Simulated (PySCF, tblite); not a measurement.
**C₃H₁₀GeO₃Si₂: geometry, infrared bands and NMR shifts**

Wanted: the infrared bands and NMR shifts of C₃H₁₀GeO₃Si₂ (`C=C[Si@](O)(C=O)[SiH2][O][GeH3]`), by calculation.

The runs use tblite 0.8.0 and PySCF 2.14.0, with density-fitted response routines of our own; the level of theory stands in each step. All values are computed, except where a source is named. Atoms are numbered from 0 throughout.

### 1 The starting structure

19 atoms, charge 0, multiplicity 1; geometry from: force field or distance geometry start.

Bonds of the start (Å): C0–C1 1.33, C1–Si2 1.84, Si2–O3 1.73, Si2–C4 1.84, C4–O5 1.22, Si2–Si6 2.24, Si6–O7 1.73, O7–Ge8 1.79, C0–H9 1.09, C0–H10 1.08, C1–H11 1.10, O3–H12 0.99, C4–H13 1.09, Si6–H14 1.48, Si6–H15 1.45, Ge8–H16 1.55, Ge8–H17 1.55, Ge8–H18 1.54.

### 2 Relaxing the molecule with GFN2-xTB

The job: settings as JSON, then the geometry in Å.

```
{"job": {"kind": "relax", "xc": "GFN2-xTB", "basis": "xTB"}, "charge": 0, "multiplicity": 1}
C     -1.283100     0.476100     1.925900
C     -1.023700    -0.615200     1.212700
Si    -1.008500    -0.601300    -0.622700
O     -2.584600    -0.178400    -1.205200
C     -0.560200    -2.267700    -1.250500
O     -1.250800    -3.234900    -0.981300
Si     0.467800     0.903700    -1.378400
O      2.079600     0.320500    -1.162800
Ge     2.552600     0.724100     0.513700
H     -1.525500     1.417400     1.438000
H     -1.285000     0.441900     3.009400
H     -0.789800    -1.549500     1.738600
H     -2.734100     0.745900    -0.880200
H      0.326200    -2.388400    -1.880900
H      0.252900     2.207800    -0.711500
H      0.222900     1.090400    -2.800100
H      1.814100    -0.192800     1.519500
H      2.248700     2.211100     0.828200
H      4.070800     0.498500     0.680100
```

On the command line:

```console
> OMP_NUM_THREADS=1 python probes_run.py task.json out
```

The driver reads the jobs from task.json and runs them one after another.

Log:

```text
step      E/eV     max force
  0    -791.51913    2.787
  1    -791.80996    2.668
  2    -791.91515    1.888
  3    -792.00611    0.794
  4    -792.09615    0.751
  5    -792.16504    0.660
  6    -792.20542    0.614
  7    -792.24504    0.519
  8    -792.27476    0.468
  9    -792.30103    0.472
 10    -792.32291    0.385
 11    -792.33987    0.306
 12    -792.35559    0.318
 13    -792.37503    0.444
 14    -792.39756    0.448
 15    -792.41574    0.326
 16    -792.42621    0.240
 17    -792.43400    0.234
 18    -792.44395    0.380
 19    -792.45554    0.478
 20    -792.46693    0.422
 21    -792.47606    0.284
 22    -792.48353    0.246
 23    -792.49093    0.284
 24    -792.49737    0.254
 25    -792.50197    0.159
 26    -792.50549    0.166
 27    -792.50956    0.179
 28    -792.51484    0.208
 29    -792.52005    0.184
 30    -792.52400    0.135
 31    -792.52655    0.128
 32    -792.52848    0.098
 33    -792.53026    0.089
 34    -792.53185    0.090
 35    -792.53314    0.078
 36    -792.53456    0.081
 37    -792.53610    0.083
 38    -792.53746    0.084
 39    -792.53842    0.065
 40    -792.53909    0.058
 41    -792.53968    0.062
 42    -792.54040    0.063
 43    -792.54117    0.070
 44    -792.54180    0.057
 45    -792.54224    0.055
 46    -792.54256    0.052
 47    -792.54286    0.042
 48    -792.54319    0.052
 49    -792.54348    0.042
 50    -792.54371    0.040
 51    -792.54395    0.038
 52    -792.54431    0.065
 53    -792.54487    0.085
 54    -792.54560    0.071
 55    -792.54628    0.055
 56    -792.54675    0.049
 57    -792.54703    0.092
 58    -792.54754    0.088
 59    -792.54828    0.067
 60    -792.54925    0.057
 61    -792.54960    0.068
 62    -792.55007    0.072
 63    -792.55086    0.072
 64    -792.55150    0.084
 65    -792.55223    0.077
 66    -792.55288    0.147
 67    -792.55380    0.101
 68    -792.55509    0.148
 69    -792.55795    0.321
 70    -792.56015    0.132
 71    -792.56339    0.381
 72    -792.56737    0.225
 73    -792.57068    0.252
 74    -792.57494    0.169
 75    -792.56981    0.929
 76    -792.58200    0.160
 77    -792.58649    0.158
 78    -792.58664    1.141
 79    -792.59959    0.186
 80    -792.60528    0.136
 81    -792.58894    1.520
 82    -792.61377    0.133
 83    -792.61797    0.155
 84    -792.61765    1.028
 85    -792.62759    0.192
 86    -792.63037    0.198
 87    -792.63574    0.294
 88    -792.63784    0.161
 89    -792.64215    0.192
 90    -792.64620    0.196
 91    -792.65122    0.186
 92    -792.65440    0.162
 93    -792.65782    0.128
 94    -792.66069    0.367
 95    -792.66390    0.186
 96    -792.66728    0.164
 97    -792.67141    0.141
 98    -792.67431    0.115
 99    -792.67780    0.103
100    -792.68116    0.129
101    -792.68414    0.120
102    -792.68585    0.268
103    -792.68736    0.142
104    -792.68900    0.106
105    -792.69200    0.237
106    -792.69528    0.272
107    -792.70048    0.241
108    -792.70445    0.138
109    -792.70681    0.232
110    -792.70980    0.219
111    -792.71211    0.115
112    -792.71605    0.265
113    -792.71847    0.159
114    -792.72128    0.158
115    -792.72628    0.213
116    -792.72827    0.178
117    -792.73067    0.107
118    -792.73381    0.146
119    -792.73551    0.089
120    -792.73738    0.101
121    -792.74017    0.140
122    -792.74205    0.142
123    -792.74369    0.203
124    -792.74512    0.140
125    -792.74627    0.103
126    -792.74794    0.112
127    -792.74964    0.093
128    -792.75175    0.096
129    -792.75338    0.129
130    -792.75408    0.137
131    -792.75494    0.079
132    -792.75573    0.066
133    -792.75676    0.071
134    -792.75778    0.081
135    -792.75907    0.098
136    -792.76036    0.113
137    -792.76161    0.098
138    -792.76240    0.083
139    -792.76299    0.059
140    -792.76349    0.061
141    -792.76390    0.044
142    -792.76424    0.067
143    -792.76462    0.056
144    -792.76510    0.084
145    -792.76576    0.080
146    -792.76653    0.074
147    -792.76713    0.045
148    -792.76736    0.035
149    -792.76749    0.029
150    -792.76757    0.028
151    -792.76770    0.028
152    -792.76791    0.048
153    -792.76825    0.062
154    -792.76866    0.052
155    -792.76902    0.061
156    -792.76937    0.069
157    -792.76980    0.069
158    -792.77038    0.067
159    -792.77110    0.066
160    -792.77185    0.095
161    -792.77267    0.097
162    -792.77363    0.085
163    -792.77472    0.083
164    -792.77575    0.105
165    -792.77657    0.123
166    -792.77729    0.106
167    -792.77802    0.085
168    -792.77839    0.113
169    -792.77906    0.053
170    -792.77944    0.045
171    -792.77988    0.046
172    -792.78044    0.067
173    -792.78124    0.073
174    -792.78208    0.127
175    -792.78316    0.118
176    -792.78435    0.119
177    -792.78603    0.105
178    -792.78691    0.144
179    -792.78790    0.086
180    -792.78877    0.127
181    -792.78957    0.066
182    -792.79040    0.072
183    -792.79119    0.093
184    -792.79186    0.105
185    -792.79255    0.045
186    -792.79326    0.066
187    -792.79440    0.105
188    -792.79486    0.096
189    -792.79548    0.060
190    -792.79588    0.040
191    -792.79637    0.047
192    -792.79669    0.048
193    -792.79698    0.047
194    -792.79718    0.030
195    -792.79734    0.025
196    -792.79747    0.026
197    -792.79764    0.038
198    -792.79785    0.044
199    -792.79810    0.041
200    -792.79838    0.043
201    -792.79871    0.056
202    -792.79913    0.070
203    -792.79974    0.067
204    -792.80047    0.068
205    -792.80125    0.059
206    -792.80193    0.069
207    -792.80253    0.073
208    -792.80317    0.060
209    -792.80407    0.059
210    -792.80472    0.067
211    -792.80536    0.069
212    -792.80611    0.083
213    -792.80675    0.089
214    -792.80724    0.085
215    -792.80760    0.053
216    -792.80790    0.054
217    -792.80813    0.034
218    -792.80827    0.025
219    -792.80838    0.022
220    -792.80850    0.031
221    -792.80863    0.030
222    -792.80878    0.032
223    -792.80894    0.032
224    -792.80913    0.030
225    -792.80932    0.034
226    -792.80947    0.030
227    -792.80959    0.024
228    -792.80969    0.029
229    -792.80980    0.029
230    -792.80990    0.021
231    -792.80996    0.015
232    -792.80999    0.014
233    -792.81002    0.015
234    -792.81005    0.012
235    -792.81007    0.011
236    -792.81008    0.009
```

The steps of the relaxation: (not every step is listed)

| step | energy from step 0 (eV) | largest force (eV/Å) |
| --- | --- | --- |
| 0 | 0.0000 | 2.7874 |
| 1 | -0.2908 | 2.6679 |
| 2 | -0.3960 | 1.8878 |
| 3 | -0.4870 | 0.7935 |
| 4 | -0.5770 | 0.7511 |
| 5 | -0.6459 | 0.6604 |
| 6 | -0.6863 | 0.6139 |
| 7 | -0.7259 | 0.5192 |
| 8 | -0.7556 | 0.4681 |
| 30 | -1.0049 | 0.1347 |
| 52 | -1.0252 | 0.0654 |
| 74 | -1.0558 | 0.1689 |
| 96 | -1.1481 | 0.1643 |
| 118 | -1.2147 | 0.1463 |
| 140 | -1.2444 | 0.0614 |
| 162 | -1.2545 | 0.0849 |
| 184 | -1.2727 | 0.1051 |
| 206 | -1.2828 | 0.0692 |
| 228 | -1.2906 | 0.0286 |
| 231 | -1.2908 | 0.0147 |
| 232 | -1.2909 | 0.0144 |
| 233 | -1.2909 | 0.0151 |
| 234 | -1.2909 | 0.0122 |
| 235 | -1.2909 | 0.0109 |
| 236 | -1.2909 | 0.0088 |

Distances of close pairs at the start and the end, largest changes first:

| bond | before (Å) | after (Å) | change (Å) |
| --- | --- | --- | --- |
| Si2–O3 | 1.733 | 1.630 | -0.103 |
| Si6–O7 | 1.728 | 1.631 | -0.097 |
| Si2–C4 | 1.836 | 1.929 | +0.093 |
| C1–Si2 | 1.836 | 1.902 | +0.067 |
| Si2–Si6 | 2.240 | 2.301 | +0.062 |
| O7–Ge8 | 1.788 | 1.734 | -0.054 |
| Ge8–H18 | 1.544 | 1.494 | -0.049 |
| Ge8–H17 | 1.550 | 1.501 | -0.049 |

The end geometry stands in the next job.

### 3 Vibrational analysis with GFN2-xTB

The job: settings as JSON, then the geometry in Å.

```
{"job": {"kind": "ir", "xc": "GFN2-xTB", "basis": "xTB"}, "charge": 0, "multiplicity": 1}
C     -0.830032     0.343969     2.173896
C     -1.622205    -0.157607     1.238194
Si    -1.183443    -0.297478    -0.607378
O     -2.544597    -0.317820    -1.504089
C     -0.451269    -2.078455    -0.724508
O     -1.001781    -2.944673    -1.362132
Si     0.191752     1.319002    -1.497224
O      1.701689     1.080496    -0.929615
Ge     2.689826     0.570693     0.400706
H      0.159344     0.718619     1.941867
H     -1.120947     0.408302     3.211253
H     -2.607640    -0.503193     1.536527
H     -2.922205    -1.151667    -1.780661
H      0.513247    -2.308372    -0.217993
H     -0.210784     2.673913    -1.090747
H      0.411290     1.291987    -2.947693
H      2.127183    -0.713841     0.934017
H      2.646381     1.664493     1.428110
H      4.044386     0.410880    -0.209992
```

Log:

```text
mode    cm-1     km/mol
  1      32.6      0.21
  2      42.1      1.01
  3      53.7      0.72
  4      63.4      1.10
  5      72.5      5.23
  6      97.4      4.67
  7     104.3      2.35
  8     119.9     25.54
  9     152.1      1.10
 10     164.3      1.97
 11     178.9     14.93
 12     219.0     12.33
 13     283.4     76.53
 14     317.2      4.53
 15     360.8     32.17
 16     401.3     22.05
 17     427.4     29.28
 18     471.1     30.95
 19     501.4     48.91
 20     573.6     75.69
 21     593.5     67.26
 22     621.1     42.45
 23     645.7     10.01
 24     679.4     80.10
 25     710.2    562.09
 26     754.1    339.23
 27     763.8     13.27
 28     782.4     69.10
 29     793.7    316.99
 30     804.7    157.96
 31     810.3    266.82
 32     893.2    141.73
 33     914.0     13.37
 34     938.0    286.90
 35     999.0      7.33
 36    1013.4     20.40
 37    1252.6      3.21
 38    1353.3     28.71
 39    1409.8      0.72
 40    1653.8      3.85
 41    1719.5    336.50
 42    1933.6     74.95
 43    2004.8    446.04
 44    2046.6    422.38
 45    2163.6    367.71
 46    2201.5    221.41
 47    2659.8    175.89
 48    3001.8     18.08
 49    3029.5     71.22
 50    3082.9     41.60
 51    3612.7     43.97
```

The strongest bands and the atoms that carry them (share of the mass-weighted mode):

| cm⁻¹ | km/mol | atoms |
| --- | --- | --- |
| 710 | 562.1 | H14 18 %, H15 15 %, H16 14 %, H13 13 % |
| 754 | 339.2 | H18 22 %, H16 19 %, H17 17 % |
| 794 | 317.0 | H12 69 %, O3 15 % |
| 938 | 286.9 | O7 69 %, Si6 19 % |
| 1720 | 336.5 | C4 58 %, O5 41 % |
| 2005 | 446.0 | H16 49 %, H17 49 % |
| 2047 | 422.4 | H18 84 % |
| 2164 | 367.7 | H14 91 % |

### 4 Nuclear shieldings: PBE0/pcSseg-1

Settings changed since step 3:

```diff
@@ -1,2 +1,2 @@
-{"job": {"kind": "ir", "xc": "GFN2-xTB", "basis": "xTB"}, "charge": 0, "multiplicity": 1}
+{"job": {"kind": "nmr", "xc": "PBE0", "basis": "pcSseg-1"}, "charge": 0, "multiplicity": 1}
 C     -0.830032     0.343969     2.173896
```

Level: GIAO PBE0/pcSseg-1 NMR shielding, non-relativistic, gas phase.

Log:

```text
coarse grid: 76040 points
cycle   1  E = -3000.5278557505  dE =  5.007e-01  |g| = 1.531e+00  |ddm| = 4.166e+00
cycle   2  E = -2999.6120953848  dE =  9.158e-01  |g| = 2.627e+00  |ddm| = 3.125e+00
cycle   3  E = -3000.8327802536  dE = -1.221e+00  |g| = 4.379e-01  |ddm| = 2.507e+00
cycle   4  E = -3000.8641437461  dE = -3.136e-02  |g| = 1.512e-01  |ddm| = 3.561e-01
cycle   5  E = -3000.8671096444  dE = -2.966e-03  |g| = 6.582e-02  |ddm| = 1.310e-01
cycle   6  E = -3000.8678561768  dE = -7.465e-04  |g| = 1.150e-02  |ddm| = 5.137e-02
cycle   7  E = -3000.8678767186  dE = -2.054e-05  |g| = 4.880e-03  |ddm| = 1.217e-02
cycle   8  E = -3000.8678809082  dE = -4.190e-06  |g| = 9.797e-04  |ddm| = 4.461e-03
final grid: 157864 points
cycle   9  E = -3000.8679078840  dE =  1.272e-07  |g| = 1.539e-03  |ddm| = 3.315e-03
cycle  10  E = -3000.8679068833  dE =  1.001e-06  |g| = 2.818e-03  |ddm| = 2.950e-03
cycle  11  E = -3000.8679082836  dE = -1.400e-06  |g| = 3.077e-04  |ddm| = 1.918e-03
cycle  12  E = -3000.8679083013  dE = -1.777e-08  |g| = 4.707e-05  |ddm| = 2.394e-04
cycle  13  E = -3000.8679083017  dE = -3.934e-10  |g| = 1.097e-05  |ddm| = 4.901e-05
converged SCF energy = -3000.8679083017

GIAO shielding tensors (ppm)
atom      isotropic    diamagn.    paramagn.     s11        s22        s33       span
  0 C       43.305     257.368    -214.063    -80.176     43.765    166.326    246.502
  1 C       38.807     265.480    -226.673    -74.277     35.506    155.192    229.469
  2 Si     378.795     881.614    -502.819    316.584    383.320    436.481    119.897
  3 O      335.763     385.896     -50.132    296.212    345.734    365.344     69.132
  4 C      -63.693     258.587    -322.280   -194.943    -84.215     88.077    283.020
  5 O     -563.796     397.380    -961.176  -1581.448   -526.058    416.119   1997.567
  6 Si     374.497     880.235    -505.738    324.523    334.475    464.492    139.968
  7 O      361.992     403.759     -41.767    251.669    410.369    423.936    172.267
  8 Ge    1400.578    2758.088   -1357.510   1288.896   1300.369   1612.469    323.572
  9 H       25.299      35.627     -10.327     23.207     25.085     27.605      4.398
 10 H       25.042      29.439      -4.397     22.877     24.305     27.944      5.067
 11 H       25.173      30.677      -5.504     23.357     24.701     27.461      4.104
 12 H       29.552      30.975      -1.423     19.816     24.186     44.656     24.840
 13 H       19.388      32.247     -12.859     13.997     20.845     23.322      9.324
 14 H       26.022      29.611      -3.590     22.729     24.873     30.463      7.735
 15 H       26.023      29.061      -3.038     22.030     24.899     31.140      9.110
 16 H       26.394      31.584      -5.191     20.221     22.957     36.003     15.782
 17 H       26.520      29.316      -2.796     20.196     22.240     37.124     16.928
 18 H       26.581      28.489      -1.908     19.460     22.063     38.220     18.760
```

Wall time 92 s (1 thread of Arm Neoverse V1, shared host); peak memory 1.2 GiB.

Shifts follow as δ = σ(reference) − σ, with reference shieldings (ppm) from runs at the same level and on the same kind of geometry: ¹H TMS 31.72, ¹³C TMS 186.9, ²⁹Si TMS 349.2, ¹⁷O H2O 336.1, ⁷³Ge GeMe4 1331. The references are single molecules in the gas phase, so shifts against H2O, NH3, PH3, H3PO4 or CFCl3 are not on the usual liquid scales and can be off by tens of ppm. Atoms listed in one row are averaged.

| atoms | environment | σ (ppm) | δ (ppm) |
| --- | --- | --- | --- |
| C4 | carbonyl carbon | -63.7 | 250.6 |
| C1 | alkene CH | 38.8 | 148.1 |
| C0 | terminal =CH2 carbon | 43.3 | 143.6 |
| H13 | hydrogen on a carbonyl carbon | 19.39 | 12.33 |
| H10 | hydrogen on a terminal =CH2 carbon | 25.04 | 6.67 |
| H11 | hydrogen on an alkene CH | 25.17 | 6.54 |
| H9 | hydrogen on a terminal =CH2 carbon | 25.30 | 6.42 |
| H14 | hydrogen on a silicon bonded to O, Si | 26.02 | 5.70 |
| H15 | hydrogen on a silicon bonded to O, Si | 26.02 | 5.69 |
| H16, H17, H18 | hydrogen on a germanium bonded to O | 26.50 | 5.22 |
| H12 | hydrogen on an oxygen bonded to Si | 29.55 | 2.16 |
| Si6 | silicon bonded to O, Si, 2 H | 374.5 | -25.3 |
| Si2 | silicon bonded to 2 C, O, Si | 378.8 | -29.6 |
| O5 | carbonyl oxygen | -563.8 | 899.9 |
| O3 | oxygen bonded to Si, H | 335.8 | 0.3 |
| O7 | oxygen bonded to Ge, Si | 362.0 | -25.9 |
| Ge8 | germanium bonded to O, 3 H | 1401 | -70 |

The run also stored atomic charges by several schemes (e):

| atoms | Mulliken | IAO | Hirshfeld | ESP fit |
| --- | --- | --- | --- | --- |
| C0 | -0.17 | -0.27 | -0.08 | -0.45 |
| C1 | -0.52 | -0.43 | -0.14 | -0.23 |
| Si2 | 0.79 | 0.92 | 0.34 | 0.47 |
| O3 | -0.56 | -0.79 | -0.31 | -0.68 |
| C4 | -0.04 | 0.00 | 0.04 | 0.23 |
| O5 | -0.35 | -0.37 | -0.21 | -0.40 |
| Si6 | 0.65 | 0.72 | 0.31 | 0.52 |
| O7 | -0.84 | -0.87 | -0.33 | -0.47 |
| Ge8 | 0.53 | 0.74 | 0.40 | 0.46 |

Mayer bond orders: C0–C1 1.98, C1–Si2 0.83, Si2–O3 1.06, Si2–C4 0.78, C4–O5 1.92, Si2–Si6 0.89, Si6–O7 0.93, O7–Ge8 0.76.

Orbitals, density, ELF and potential are computed afterwards from the orbital file.

Frontier orbitals at PBE0/pcSseg-1, with the share of their density that lies nearest to each atom:

| orbital | energy (eV) | lies on |
| --- | --- | --- |
| HOMO | -6.83 | O5 44 %; C4 14 %; H13 13 % |
| LUMO | -1.66 | C4 35 %; O5 26 %; H13 8 % |

ELF in a plane through or near 9 of the atoms.

Ten even steps from ' ' (0.00) to '@' (1.00):
```
                                                        
                                                        
                          ..==--                        
                        --@@@@@@##                      
                        --@@@@@@##                      
                    ::++++**####--..##@@%%..            
          ++@@%%::  **@@@@@@##++##**@@@@@@##            
        ##@@@@@@@@..::@@@@@@++%%--..@@@@@@==            
      ..##@@@@@@@@==    ..  ..##@@%%==..                
        ::##@@##==::..      --==::--::......            
          ..::::::==**==..==##..##**++##++==..          
              ::**##**##==++@@==::  %%**%%%%**..        
              ::##%%%%##::::%%##----####%%@@##..        
              ..++**==::::==--::    --------..          
                  ..  ..**%%++..                        
                      ++@@@@##..                        
                      ..==++::                          
                                                        
                                                        
                                                        
```
The map spans 12.8 Å across and 11.9 Å up, centred on the molecule. Atoms in the plane (x, y in Å): C0 (0.3, 2.3), C1 (1.3, 1.5), Si2 (1.3, -0.4), O7 (-1.8, -1.2), H9 (-0.7, 1.9), H10 (0.4, 3.4), H11 (2.3, 2.0), H12 (3.4, -1.3), H17 (-3.3, 1.0).

log10 of the density (e/Å³) in the same plane.

Values, 10 rows by 14 columns:
```
-4.0 -4.0 -4.0 -4.0 -4.0 -4.0 -4.0 -4.0 -4.0 -4.0 -4.0 -4.0 -4.0 -4.0
-4.0 -4.0 -4.0 -4.0 -4.0 -3.9 -2.8 -2.1 -2.5 -3.9 -4.0 -4.0 -4.0 -4.0
-4.0 -4.0 -4.0 -3.8 -3.7 -2.6 -1.3  0.1 -0.9 -2.3 -2.8 -4.0 -4.0 -4.0
-4.0 -3.6 -2.6 -1.7 -1.9 -1.3  0.1  1.2  0.1  0.1 -1.1 -3.0 -4.0 -4.0
-4.0 -2.9 -1.6  0.0 -0.4 -1.5 -1.3 -0.8  0.1 -0.5 -1.7 -3.1 -4.0 -4.0
-4.0 -2.9 -1.9 -0.8 -0.4 -0.3 -0.9 -0.4  1.6 -0.2 -0.4 -1.7 -3.5 -4.0
-4.0 -3.3 -2.5 -1.7 -0.3  0.5 -0.5 -0.5 -0.8 -0.2  0.0 -1.2 -3.2 -4.0
-4.0 -4.0 -3.6 -3.1 -2.0 -1.5 -0.9 -1.2 -2.1 -2.1 -2.2 -3.2 -4.0 -4.0
-4.0 -4.0 -4.0 -4.0 -3.8 -2.7 -2.2 -2.4 -3.1 -4.0 -4.0 -4.0 -4.0 -4.0
-4.0 -4.0 -4.0 -4.0 -4.0 -4.0 -4.0 -4.0 -4.0 -4.0 -4.0 -4.0 -4.0 -4.0
```
The map spans 12.8 Å across and 11.9 Å up, centred on the molecule. Atoms in the plane (x, y in Å): C0 (0.3, 2.3), C1 (1.3, 1.5), Si2 (1.3, -0.4), O7 (-1.8, -1.2), H9 (-0.7, 1.9), H10 (0.4, 3.4), H11 (2.3, 2.0), H12 (3.4, -1.3), H17 (-3.3, 1.0).

On the surface of density 0.002 e/bohr³ the electrostatic potential runs from -1.35 V near O5 to 1.88 V near H12.

### 5 What came out

| quantity | value |
| --- | --- |
| strongest single infrared mode (GFN2-xTB) | 710 cm⁻¹, 562 km/mol |
| zero-point energy (GFN2-xTB) | 72.2 kcal/mol |
| ¹³C shifts against TMS (PBE0/pcSseg-1) | 250.6, 148.1, 143.6 ppm |
| ¹H shifts against TMS (PBE0/pcSseg-1, means over atoms taken as alike) | 12.33, 6.67, 6.54, 6.42, 5.70, 5.69, 5.22, 2.16 ppm |
| ²⁹Si shifts against TMS (PBE0/pcSseg-1) | -25.3, -29.6 ppm |
| ¹⁷O shifts against H2O (PBE0/pcSseg-1) | 899.9, 0.3, -25.9 ppm |
| ⁷³Ge shifts against GeMe4 (PBE0/pcSseg-1) | -70 ppm |
| surface potential, least and greatest | -1.35 V and 1.88 V |

In words: Over 236 steps the energy fell by 1.291 eV; of the close pairs, Si2–O3 changed most, 1.733 to 1.630 Å. No mode is imaginary among the 51: a minimum at this level. The strongest single mode, at 710 cm⁻¹, has its largest shares on H14, H15, H16 and H13 (the list is cut at 4 atoms). GFN2-xTB is a fitted tight-binding method: band positions and strengths are rough. Its intensities can rank the bands wrongly. At PBE0/pcSseg-1: The largest span, 1998 ppm, is at O5, where the paramagnetic term is -961 ppm. At PBE0/pcSseg-1, counted by nearest atom on the grid, the HOMO lies on O5 44 %; C4 14 %, the LUMO on C4 35 %; O5 26 %. Spin-orbit coupling is left out, which matters for shieldings and couplings at and beside the heavy atoms.
